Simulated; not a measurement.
# Ta2AlN3: from a guess to a relaxed structure, part 2 of 3

The task: take a trial cell of Ta2AlN3 to zero force and stress.

DFT PBE, scalar-relativistic, plane waves, PAW. Earlier steps stand in the parts before.

## 4. A loose first relaxation

The input, input.yaml:

```yaml
crystal:
  lattice:
    - [-1.6766686, 1.6766686, 7.11350244]
    - [1.6766686, -1.6766686, 7.11350244]
    - [1.6766686, 1.6766686, -7.11350244]
  atoms:
    - { symbol: Ta, position: [0.66666667, 0.66666667, 0.0] }
    - { symbol: Ta, position: [0.33333333, 0.33333333, 0.0] }
    - { symbol: Al, position: [0.0, 0.0, 0.0] }
    - { symbol: "N", position: [0.83333333, 0.83333333, 0.0] }
    - { symbol: "N", position: [0.5, 0.5, 0.0] }
    - { symbol: "N", position: [0.16666667, 0.16666667, 0.0] }
basis:
  ecutwfc: 420
kpoints:
  mp_grid: { grid: [8, 8, 8] }
hamiltonian:
  xc: pbe
scf:
  occupations: { method: gaussian, width: 0.1 }
  lower_state_search: "off"
output:
  forces: true
  stress: true
  eigenvalues: true
relax:
  adjacent_minimum: "off"
  f_tol: 0.04
  max_steps: 70
  cell: { stress_tol: 0.4 }
```

Run with:

```bash
dft run input.yaml --threads 1 --pin off --max-ram 2560MiB --backend cpu --events-out ev --progress --plain --runs-dir out
```

Standard output:

```text
Warning: RAYON_NUM_THREADS=1 ignored (pool sized by the plan → 1); use --threads N
basis.fft_grid_basis auto: the FFT boxes are laid along the combinations [[1, 0, 1], [0, 1, 1], [0, 0, 1]] of the cell's own vectors, 3.353, 3.353 and 7.498 Å long. The dense box has 24×24×54 points. Along the cell's own vectors, as sized, it would have 54×54×54, 5.06 times as many. Of the 16 symmetry operations that the crystal satisfies within crystal.symmetry.tolerance (time reversal apart; of a slab, those that keep its plane) the dense box along the cell's own vectors carries 16, and the one as laid loses 12 of those. basis.fft_grid_basis: typed keeps the cell's own vectors: state it where this run's energies or levels are differenced outside the engine with another run's, or held beside a run that keeps those vectors.
Engine: dft, x86_64-unknown-linux-gnu
Pseudopotentials: kind: paw
Pseudopotential: Ta, paw, valence charge 13, recommended cutoff 420 eV (normal), Ta.paw
Pseudopotential: Al, paw, valence charge 3, recommended cutoff 420 eV (normal), Al.paw
Pseudopotential: N, paw, valence charge 5, recommended cutoff 420 eV (normal), N.paw
Functional definition: PBE
  parameter kappa = 0.804
  parameter beta = 0.06672455060314922
  exchange = pbe_x(kappa = kappa, mu = beta*pi^2/3)
  correlation = pbe_c(beta = beta)
Crystal: 6 atoms, lattice volume = 79.990 Å³
Basis set: ecut = 420 eV, 1555 PW (Γ), FFT grids on a1+a3, a2+a3, a3, exchange–correlation on 48×48×108 points (8 copies of the dense FFT grid, shifted against one another)
Bands: 28, of which v1, the nominal top of the filled ones, is band 22 counted from 1 (21 counted from 0)
Symmetry: 16 space group operations
Space group: I4/mmm (ITA 139), of the structure as read, at distance tolerance 4.3e-5 Å
k-points: 59 of 512
Non-local potential: Ta, projectors of the file, l = 0: 3, l = 1: 2, l = 2: 2, l = 3: 1
Non-local potential: Al, projectors of the file, l = 0: 2, l = 1: 2, l = 2: 1
Non-local potential: N, projectors of the file, l = 0: 2, l = 1: 2, l = 2: 1
PAW form: soft (Blöchl's): semilocal exchange-correlation on the pseudo side does not see the compensation charge
PAW one-centre angular grid: Ta, 590 points (default); XC on 64 Gauss nodes
PAW one-centre angular grid: Al, 110 points (default); XC on 64 Gauss nodes
PAW one-centre angular grid: N, 110 points (default); XC on 64 Gauss nodes
Initial density: superposition of atomic densities (neutral atoms: chi_scale 0, normalization atom), corrected by the library's trained network
Initial wavefunctions: pseudopotential atomic-orbital guess
Functional: x = pbe(κ = 0.804, μ = 0.2195149727645171), c = pbe(β = 0.06672455060314922)
SCF iter   1: F=—  HF=-21555.842396 eV  |F-HF|=—  |Δ(HF+E_count)|=         —  Δρ=5.04e-3  dr2=4.78e-2  ethr=1.77e-3  ⟨swp⟩=4.9  Hψ=7083  notcnv=0
preconditioner: auto → Kerker (q_TF=auto, 2.470 Å⁻¹)  [metal: Δε(μ)=0.044 eV  Ē_g=8.211 eV  σ=0.100 eV  W_gap=0.24  n_scr=20 (ndim 8)  ℏωp=22.0 eV  f_vac=0.000  D(μ)=2.45/eV (n_scr^D=20)]
SCF iter   2: F=—  HF=-21555.839035 eV  |F-HF|=—  |Δ(HF+E_count)|=   3.36e-3  Δρ=2.73e-3  dr2=1.86e-2  ethr=1.09e-4  ⟨swp⟩=1.0  Hψ=2126  notcnv=0
SCF iter   3: F=—  HF=-21555.837141 eV  |F-HF|=—  |Δ(HF+E_count)|=   1.89e-3  Δρ=6.80e-4  dr2=2.50e-3  ethr=4.22e-5  ⟨swp⟩=1.6  Hψ=1692  notcnv=0
SCF iter   4: F=—  HF=-21555.836733 eV  |F-HF|=—  |Δ(HF+E_count)|=   4.08e-4  Δρ=2.66e-4  dr2=1.55e-4  ethr=5.69e-6  ⟨swp⟩=2.0  Hψ=1909  notcnv=0
SCF iter   5: F=—  HF=-21555.836714 eV  |F-HF|=—  |Δ(HF+E_count)|=   1.89e-5  Δρ=6.21e-5  dr2=2.38e-6  ethr=3.52e-7  ⟨swp⟩=2.0  Hψ=2172  notcnv=0
SCF iter   6: F=—  HF=-21555.836747 eV  |F-HF|=—  |Δ(HF+E_count)|=   3.36e-5  Δρ=1.83e-5  dr2=3.52e-7  ethr=5.40e-9  ⟨swp⟩=2.0  Hψ=2411  notcnv=0
SCF iter   7: F=-21555.836747 eV  HF=-21555.836747 eV  |F-HF|=1.03e-8  |Δ(HF+E_count)|=   3.13e-8  Δρ=5.76e-6  dr2=2.44e-8  ethr=2.27e-10  ⟨swp⟩=7.8  Hψ=6728  notcnv=0
SCF 1 converged in 7 iterations: F = -21555.836747 eV  dr2 = 2.44e-8
relax step   1: F+E_penalty+E_count = -21555.83674717 eV  Δ(F+E_penalty+E_count) = +0.000e0 eV  max|allowed force component| = 1.385e0 eV/Å  Δτ_max = 0.0000 Å  P = -41.008 GPa  Ω = 79.990 Å³  (7 SCF iters, dr2 threshold 1.00e-7 eV, accepted)
Crystal: 6 atoms, lattice volume = 69.273 Å³
Basis set: ecut = 420 eV, 1347 PW (Γ), FFT grids on a1+a3, a2+a3, a3, exchange–correlation on 48×48×108 points (8 copies of the dense FFT grid, shifted against one another)
Initial density: handed on by an earlier stage of this run
Initial wavefunctions: those handed on with the density
iter 1 solved again at ethr=2.03e-3 eV; its pass at ethr=3.10e-3 eV (dr2=8.94e-1 eV) is discarded
SCF iter   1: F=—  HF=-21558.691295 eV  |F-HF|=—  |Δ(HF+E_count)|=         —  Δρ=1.97e-2  dr2=8.99e-1  ethr=2.03e-3  ⟨swp⟩=1.0  Hψ=10480  notcnv=0
preconditioner: auto → Kerker (q_TF=auto, 2.530 Å⁻¹)  [metal: Δε(μ)=0.008 eV  Ē_g=9.377 eV  σ=0.100 eV  W_gap=0.04  n_scr=20 (ndim 8)  ℏωp=23.6 eV  f_vac=0.000  D(μ)=2.54/eV (n_scr^D=20)]
SCF iter   2: F=—  HF=-21558.590230 eV  |F-HF|=—  |Δ(HF+E_count)|=   1.01e-1  Δρ=1.04e-2  dr2=4.53e-1  ethr=2.03e-3  ⟨swp⟩=1.6  Hψ=1716  notcnv=0
SCF iter   3: F=—  HF=-21558.505009 eV  |F-HF|=—  |Δ(HF+E_count)|=   8.52e-2  Δρ=3.44e-3  dr2=6.32e-2  ethr=1.03e-3  ⟨swp⟩=2.4  Hψ=2541  notcnv=0  defer=1
SCF iter   4: F=—  HF=-21558.491340 eV  |F-HF|=—  |Δ(HF+E_count)|=   1.37e-2  Δρ=1.24e-3  dr2=1.66e-3  ethr=1.44e-4  ⟨swp⟩=2.0  Hψ=2366  notcnv=0  defer=3
SCF iter   5: F=—  HF=-21558.490970 eV  |F-HF|=—  |Δ(HF+E_count)|=   3.70e-4  Δρ=2.77e-4  dr2=9.00e-5  ethr=3.77e-6  ⟨swp⟩=2.1  Hψ=2202  notcnv=0  defer=3
SCF iter   6: F=—  HF=-21558.490956 eV  |F-HF|=—  |Δ(HF+E_count)|=   1.35e-5  Δρ=8.15e-5  dr2=3.45e-6  ethr=2.04e-7  ⟨swp⟩=2.1  Hψ=2240  notcnv=0  defer=3
SCF iter   7: F=-21558.490955 eV  HF=-21558.490956 eV  |F-HF|=2.68e-7  |Δ(HF+E_count)|=   4.86e-7  Δρ=2.58e-5  dr2=4.25e-7  ethr=1.36e-9  ⟨swp⟩=9.2  Hψ=7868  notcnv=0
SCF 2 converged in 7 iterations: F = -21558.490955 eV  dr2 = 4.25e-7
relax step   2: F+E_penalty+E_count = -21558.49095535 eV  Δ(F+E_penalty+E_count) = -2.654e0 eV  max|allowed force component| = 1.942e0 eV/Å  Δτ_max = 0.0595 Å  P = -26.218 GPa  Ω = 69.273 Å³  energy of the carried Pulay correction = +2.462e-2 eV  (7 SCF iters, dr2 threshold 6.00e-7 eV, accepted)
Crystal: 6 atoms, lattice volume = 60.007 Å³
Basis set: ecut = 420 eV, 1177 PW (Γ), FFT grids on a1+a3, a2+a3, a3, exchange–correlation on 48×48×108 points (8 copies of the dense FFT grid, shifted against one another)
iter 1 solved again at ethr=2.24e-3 eV; its pass at ethr=3.10e-3 eV (dr2=9.84e-1 eV) is discarded
SCF iter   1: F=—  HF=-21559.877799 eV  |F-HF|=—  |Δ(HF+E_count)|=         —  Δρ=2.71e-2  dr2=9.91e-1  ethr=2.24e-3  ⟨swp⟩=1.0  Hψ=11071  notcnv=0
preconditioner: auto → Kerker (q_TF=auto, 2.591 Å⁻¹)  [metal: Δε(μ)=0.029 eV  Ē_g=10.255 eV  σ=0.100 eV  W_gap=0.16  n_scr=20 (ndim 8)  ℏωp=25.4 eV  f_vac=0.000  D(μ)=1.35/eV (n_scr^D=4)]
SCF iter   2: F=—  HF=-21559.751539 eV  |F-HF|=—  |Δ(HF+E_count)|=   1.26e-1  Δρ=1.56e-2  dr2=5.19e-1  ethr=2.24e-3  ⟨swp⟩=2.0  Hψ=1868  notcnv=0
SCF iter   3: F=—  HF=-21559.642873 eV  |F-HF|=—  |Δ(HF+E_count)|=   1.09e-1  Δρ=6.98e-3  dr2=7.55e-2  ethr=1.18e-3  ⟨swp⟩=2.5  Hψ=2598  notcnv=0  defer=10
SCF iter   4: F=—  HF=-21559.625498 eV  |F-HF|=—  |Δ(HF+E_count)|=   1.74e-2  Δρ=2.94e-3  dr2=1.01e-2  ethr=1.72e-4  ⟨swp⟩=2.1  Hψ=2673  notcnv=0  defer=17
SCF iter   5: F=—  HF=-21559.623001 eV  |F-HF|=—  |Δ(HF+E_count)|=   2.50e-3  Δρ=7.30e-4  dr2=7.11e-4  ethr=2.31e-5  ⟨swp⟩=2.0  Hψ=2261  notcnv=0  defer=17
SCF iter   6: F=—  HF=-21559.622845 eV  |F-HF|=—  |Δ(HF+E_count)|=   1.56e-4  Δρ=5.07e-4  dr2=1.35e-4  ethr=1.62e-6  ⟨swp⟩=2.0  Hψ=2290  notcnv=0  defer=17
SCF iter   7: F=—  HF=-21559.622724 eV  |F-HF|=—  |Δ(HF+E_count)|=   1.21e-4  Δρ=9.97e-5  dr2=6.77e-6  ethr=3.08e-7  ⟨swp⟩=2.1  Hψ=2355  notcnv=0  defer=20
SCF iter   8: F=-21559.622723 eV  HF=-21559.622723 eV  |F-HF|=4.37e-8  |Δ(HF+E_count)|=   5.59e-7  Δρ=2.32e-5  dr2=3.28e-7  ethr=1.36e-9  ⟨swp⟩=7.9  Hψ=7923  notcnv=0
the search or the solves at the SCF's close seem to have found levels that the self-consistency loop had missed (the run counts 2). By its estimate they hold under 1e-12 electrons; where the run keeps them, the occupations were computed again with them
SCF 3 converged in 8 iterations: F = -21559.622723 eV  dr2 = 3.28e-7
relax step   3: F+E_penalty+E_count = -21559.62272330 eV  Δ(F+E_penalty+E_count) = -1.132e0 eV  max|allowed force component| = 2.660e0 eV/Å  Δτ_max = 0.1907 Å  P = +6.845 GPa  Ω = 60.007 Å³  energy of the carried Pulay correction = +4.896e-2 eV  (8 SCF iters, dr2 threshold 6.00e-7 eV, accepted)
[... 14 lines left out ...]
relax step   4: F+E_penalty+E_count = -21559.79749260 eV  Δ(F+E_penalty+E_count) = -1.748e-1 eV  max|allowed force component| = 6.699e-1 eV/Å  Δτ_max = 0.0974 Å  P = -0.377 GPa  Ω = 61.059 Å³  energy of the carried Pulay correction = +4.603e-2 eV  (8 SCF iters, dr2 threshold 6.00e-7 eV, accepted)
[... 12 lines left out ...]
relax step   5: F+E_penalty+E_count = -21559.81895977 eV  Δ(F+E_penalty+E_count) = -2.147e-2 eV  max|allowed force component| = 2.674e-2 eV/Å  Δτ_max = 0.0173 Å  P = -0.303 GPa  Ω = 61.009 Å³  energy of the carried Pulay correction = +4.617e-2 eV  (7 SCF iters, dr2 threshold 6.00e-7 eV, accepted)
[... 8 lines left out ...]
relax step   6: F+E_penalty+E_count = -21559.81933659 eV  Δ(F+E_penalty+E_count) = -3.768e-4 eV  max|allowed force component| = 6.967e-3 eV/Å  Δτ_max = 0.0008 Å  P = -0.040 GPa  Ω = 60.951 Å³  energy of the carried Pulay correction = +4.633e-2 eV  (4 SCF iters, dr2 threshold 6.00e-7 eV, accepted)
[... 11 lines left out ...]
relax step   7: F+E_penalty+E_count = -21559.80474615 eV  Δ(F+E_penalty+E_count) = +1.459e-2 eV  max|allowed force component| = 5.755e-3 eV/Å  Δτ_max = 0.0000 Å  P = -0.480 GPa  Ω = 60.951 Å³  stress off target by 6.39e-1 GPa  SCF on the basis re-selected at this cell (its energy is not comparable with the rows above)  (6 SCF iters)
[... 9 lines left out ...]
relax step   8: F+E_penalty+E_count = -21559.80522394 eV  Δ(F+E_penalty+E_count) = -4.778e-4 eV  max|allowed force component| = 4.468e-3 eV/Å  Δτ_max = 0.0006 Å  P = +0.012 GPa  Ω = 60.849 Å³  energy of the carried Pulay correction = +3.072e-4 eV  (4 SCF iters, dr2 threshold 6.00e-7 eV, accepted)
iter 1 solved again at ethr=1.74e-8 eV; its pass at ethr=3.10e-3 eV (dr2=7.64e-6 eV) is discarded
SCF iter   1: F=—  HF=-21559.804835 eV  |F-HF|=—  |Δ(HF+E_count)|=         —  Δρ=1.93e-5  dr2=3.23e-7  ethr=1.74e-8  ⟨swp⟩=3.5  Hψ=12397  notcnv=0
preconditioner: auto → Kerker (q_TF=auto, 2.585 Å⁻¹)  [metal: Δε(μ)=0.058 eV  Ē_g=10.340 eV  σ=0.100 eV  W_gap=0.30  n_scr=20 (ndim 8)  ℏωp=25.2 eV  f_vac=0.000  D(μ)=1.10/eV (n_scr^D=2)]
SCF iter   2: F=—  HF=-21559.804949 eV  |F-HF|=—  |Δ(HF+E_count)|=   1.14e-4  Δρ=1.03e-5  dr2=2.69e-7  ethr=7.33e-10  ⟨swp⟩=2.0  Hψ=2821  notcnv=0
SCF iter   3: F=—  HF=-21559.804949 eV  |F-HF|=—  |Δ(HF+E_count)|=   3.34e-8  Δρ=5.96e-6  dr2=1.32e-7  ethr=6.10e-10  ⟨swp⟩=1.0  Hψ=1653  notcnv=0
SCF iter   4: F=—  HF=-21559.804949 eV  |F-HF|=—  |Δ(HF+E_count)|=   3.44e-8  Δρ=3.00e-6  dr2=5.33e-9  ethr=3.01e-10  ⟨swp⟩=2.0  Hψ=2251  notcnv=0
SCF iter   5: F=-21559.804949 eV  HF=-21559.804949 eV  |F-HF|=2.73e-10  |Δ(HF+E_count)|=   1.40e-9  Δρ=1.05e-6  dr2=5.32e-10  ethr=8.73e-12  ⟨swp⟩=4.9  Hψ=5839  notcnv=0
SCF 9 converged in 5 iterations: F = -21559.804949 eV  dr2 = 5.32e-10
relax step   9: F+E_penalty+E_count = -21559.80494880 eV  Δ(F+E_penalty+E_count) = +2.751e-4 eV  max|allowed force component| = 4.332e-3 eV/Å  Δτ_max = 0.0000 Å  P = +0.006 GPa  Ω = 60.849 Å³  stress off target by 3.25e-2 GPa  SCF on the basis re-selected at this cell (its energy is not comparable with the rows above)  (5 SCF iters)
basis re-selected at this cell: Δ(F+E_penalty+E_count) = +2.751e-4 eV, ΔP = -0.006 GPa vs the last step (what re-selecting the basis moved, of the pressure what is left beyond the Pulay correction that the steps carried, after the strain that the cell walked since its last selection, with what the two solves' SCF thresholds leave and, on support functions, any second-order correction that the steps lacked; it is no measure of the basis error at this ecutwfc). This SCF's stress stands 3.25e-2 GPa from its target on what of the cell is left free (relax.cell.stress_tol is 4.00e-1 GPa) and its largest allowed force component is 4.33e-3 eV/Å (relax.f_tol is 4.00e-2 eV/Å): within both
SCF converged after 5 iterations
Free energy (F): -21559.804949 eV
Harris-Foulkes:  -21559.804949 eV  (|F-HF|=2.73e-10)
Internal energy: -21559.799458 eV  (E = F + TS)
E sigma→0 (E₀):  -21559.802204 eV
Entropy (-TS):   -0.005491 eV (-0.915 meV/atom)
Fermi energy:    18.432138 eV
--- Per-component energies (eV) ---
  E_band       = -108.146207
  E_kinetic    = 1160.738882
  E_local      = -1919.524114  (includes V_loc(G=0)·N_el)
  E_nonlocal   = 173.999448
  E_hartree    = 719.282359
  E_xc         = -662.431885
  E_vxc        = -673.851977  (∫ρ·V_xc dr)
  E_paw        = -17643.068052  (= ΣΔE_a)
  E_vpaw       = -288.073579  (= ΣTr[D̂ρ^β])
  E_aug_tail   = 0.000611  (compensation charges beyond the density's cutoff)
  E_ewald      = -3388.796707
  E_smearing   = -0.005491  (= −TS)
  E_closure    = 0.000000  (closes the sum)
  Σ components = -21559.804949   (vs F -21559.804949, Δ=0.00e0)
--- Forces (eV/Å), atoms counted from 1 ---
  atom   1  Ta     0.00000000    -0.00000000     0.00035808
  atom   2  Ta     0.00000000     0.00000000    -0.00035808
  atom   3  Al    -0.00000000     0.00000000     0.00000000
  atom   4  N      0.00000000     0.00000000    -0.00433246
  atom   5  N     -0.00000000    -0.00000000     0.00000000
  atom   6  N     -0.00000000     0.00000000     0.00433246
  max |Σ_I F_I| component: 1.73e-18 eV/Å
--- Stress (GPa, compression-positive) ---
        0.024814      -0.000000       0.000000
       -0.000000       0.024814      -0.000000
        0.000000      -0.000000      -0.032524
  P = ⅓ Tr σ = 0.0057 GPa (0.057 kbar)
--- Band table (eV; the first three rows and the last of 59) ---
  k-point 0: bands = ["-50.5981", "-50.5213", "-17.4344", "-17.1072", "-17.1072", "-16.9153", "-16.8538", "-16.8538", "-0.1230", "1.0035", "2.6104", "10.0221", "11.1868", "13.5609", "13.5609", "13.5987", "14.6092", "14.6092", "15.6522", "15.7163", "15.7713", "15.7713", "17.6558", "17.6558", "19.4023", "19.5726", "20.4536", "20.8933"]
  k-point 1: bands = ["-50.5852", "-50.5196", "-17.4242", "-17.2218", "-17.1848", "-16.9426", "-16.9097", "-16.8527", "0.3320", "1.3731", "2.8463", "10.1784", "10.4335", "12.6095", "12.7497", "12.7590", "12.8916", "14.7841", "15.1243", "15.2754", "15.8017", "17.4097", "17.4703", "18.6038", "19.6835", "20.2531", "21.9213", "22.0582"]
  k-point 2: bands = ["-50.5541", "-50.5155", "-17.4590", "-17.3684", "-17.3299", "-17.0671", "-17.0433", "-16.8522", "1.2253", "1.9189", "3.2246", "9.9829", "10.1503", "10.9738", "11.4971", "11.6736", "12.5813", "14.3688", "14.4427", "14.7105", "15.3198", "18.2758", "19.3199", "20.0716", "20.5009", "20.8449", "21.7340", "22.5196"]
  k-point 58: bands = ["-50.5981", "-50.5214", "-17.4268", "-17.1075", "-17.1075", "-16.9240", "-16.8535", "-16.8535", "0.4439", "0.4752", "2.3656", "10.8973", "11.9249", "13.2705", "13.5611", "13.8506", "13.8506", "14.2449", "14.2449", "15.4596", "15.4596", "15.8131", "18.4470", "18.4470", "19.4119", "20.7255", "20.8185", "20.8770"]
--- Relaxed structure (7 steps of the walk, 7 accepted, 2 SCFs on fresh bases) ---
  F+E_penalty+E_count = -21559.80494880 eV   max|allowed force component| = 4.332e-3 eV/Å   (the final SCF, on the basis selected at the relaxed cell)
  cell:  # Å, volume = 60.8493 Å³
    - [-1.5231095926858769, 1.5231095926858769, 6.557424030321606]
    - [1.5231095926858769, -1.5231095926858769, 6.557424030321606]
    - [1.5231095926858769, 1.5231095926858769, -6.557424030321606]
  atoms:
    - { symbol: Ta, position: [0.6738835864053075, 0.6738835864053075, -6.331636217447856e-34] }
    - { symbol: Ta, position: [0.3261164135946922, 0.3261164135946922, -6.184281002303092e-34] }
    - { symbol: Al, position: [4.864568421866694e-19, 4.864568421866693e-19, -7.085675471175752e-35] }
    - { symbol: N, position: [0.8498436805968345, 0.8498436805968345, 2.363463490826664e-34] }
    - { symbol: N, position: [0.5, 0.5, -3.4805233908837346e-34] }
    - { symbol: N, position: [0.15015631940316565, 0.15015631940316565, 5.024823863650754e-34] }
```

Wall time 3.6 min (1 thread of Intel Xeon at 2.50GHz (Skylake/Cascade Lake), shared host); peak memory 0.44 GiB.

Relaxation path:

```csv
step,E - E(step 1) (eV/cell),largest force component (eV/Å),pressure (GPa),volume (Å³)
1,0.0000,1.3853,-41.01,79.99
2,-2.6542,1.9425,-26.22,69.27
3,-3.7860,2.6605,6.85,60.01
4,-3.9607,0.6699,-0.38,61.06
5,-3.9822,0.0267,-0.30,61.01
6,-3.9826,0.0070,-0.04,60.95
7,-3.9680,0.0058,-0.48,60.95
8,-3.9685,0.0045,0.01,60.85
9,-3.9682,0.0043,0.01,60.85
```

Step 1 is the start. Steps 7, 9 each repeat the geometry before them on a plane-wave basis chosen anew, so the energy can jump there without any move.

Lengths and angles in the start's conventional setting:

|  | before | after | change |
| --- | --- | --- | --- |
| a (Å) | 3.353 | 3.046 | -9.2 % |
| b (Å) | 3.353 | 3.046 | -9.2 % |
| c (Å) | 14.227 | 13.115 | -7.8 % |
| volume (Å³/atom) | 13.33 | 10.14 | -23.9 % |
| shortest distance (Å) | 2.371 | 1.969 | -16.9 % |
| space group (0.01 Å) | I4/mmm | I4/mmm | same |

Forces and stress were held to the start's 16 operations: a distortion of lower symmetry was not tested.

## 5. Spin check on a coarse mesh

The input, input.yaml:

```yaml
crystal:
  lattice:
    - [-1.5231095927, 1.5231095927, 6.5574240303]
    - [1.5231095927, -1.5231095927, 6.5574240303]
    - [1.5231095927, 1.5231095927, -6.5574240303]
  atoms:
    - { symbol: Ta, position: [0.6738835864, 0.6738835864, 0.0], spin: 1.0 }
    - { symbol: Ta, position: [0.3261164136, 0.3261164136, 0.0], spin: 1.0 }
    - { symbol: Al, position: [0.0, 0.0, 0.0] }
    - { symbol: "N", position: [0.8498436806, 0.8498436806, 0.0] }
    - { symbol: "N", position: [0.5, 0.5, 0.0] }
    - { symbol: "N", position: [0.1501563194, 0.1501563194, 0.0] }
basis:
  ecutwfc: 420
kpoints:
  mp_grid: { grid: [8, 8, 8] }
hamiltonian:
  xc: pbe
scf:
  occupations: { method: gaussian, width: 0.1 }
  lower_state_search: "off"
output:
  forces: true
  stress: true
  eigenvalues: true
  populations: true
magnetization:
  spin_polarized: true
```

Run with:

```bash
dft run input.yaml --threads 1 --pin off --max-ram 2560MiB --backend cpu --events-out ev --progress --plain --runs-dir out
```

Standard output, cut to the lines that bear on the results:

```text
[...]
SCF converged after 16 iterations
Magnetization: 0.0000 μB (22.0000 up, 22.0000 down)
Absolute magnetization: 0.0000 μB (∫|ρ↑−ρ↓|, with the PAW one-centre terms)
Spin contamination: 0.0000 ħ² per cell (⟨S²⟩ above its minimum at these occupations)
[...]
        0.000000       0.000000      -0.032498
  P = ⅓ Tr σ = 0.0057 GPa (0.057 kbar)
--- Band table (eV; the first three rows and the last of 118) ---
[...]
--- Löwdin populations: 6 sites ---
  site symbol       q [e]    m [muB]
     0     Ta     12.1571     0.0000
     1     Ta     12.1571     0.0000
     2     Al      2.0744    -0.0000
     3      N      5.7355    -0.0000
     4      N      5.8993    -0.0000
     5      N      5.7355    -0.0000
  spilling = 0.005477 (of n_electrons = 44.000000)
```

Run time: 60 s. Hardware: 1 thread of Intel Xeon at 2.50GHz (Skylake/Cascade Lake), shared host; peak memory 0.45 GiB.

Per atom:

```csv
atom,Löwdin electrons
Ta1,12.16
Ta2,12.16
Al3,2.07
N4,5.74
N5,5.90
N6,5.74
```

The Löwdin counts miss 0.24 of the 44 electrons, which the atomic orbitals do not span, so they are no charges.

The same cell is solved with trial moments on Ta. The largest site moment that stays is 0.00 μB and the cell's total 0.00 μB. The workflow keeps spin only above 0.25 μB on a site, so the next run goes without spin.

[end of part 2 of 3]
